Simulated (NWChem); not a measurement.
```
                 SMILES    formula  geometry optimised at
-  --------------------  ---------  ---------------------
A               C=C=CBr     C3H3Br    PBE-D3(BJ)/def2-SVP
B  [C@@H](CCl)(F)[SiH3]  C2H6ClFSi          PBE0/def2-SVP
C       [CH3][Be][GeH3]    CH6BeGe          PBE0/def2-SVP
D          [SiH3]C#CC=C     C4H6Si          PBE0/def2-SVP
```

### Question
Rank by dipole moment, lowest first, as NWChem gives it at PBE/6-31G*. Flexible species stand in one conformer each, which need not be the lowest.

### Answer
D (1.10 D), C (1.46 D), A (1.74 D), B (2.35 D)
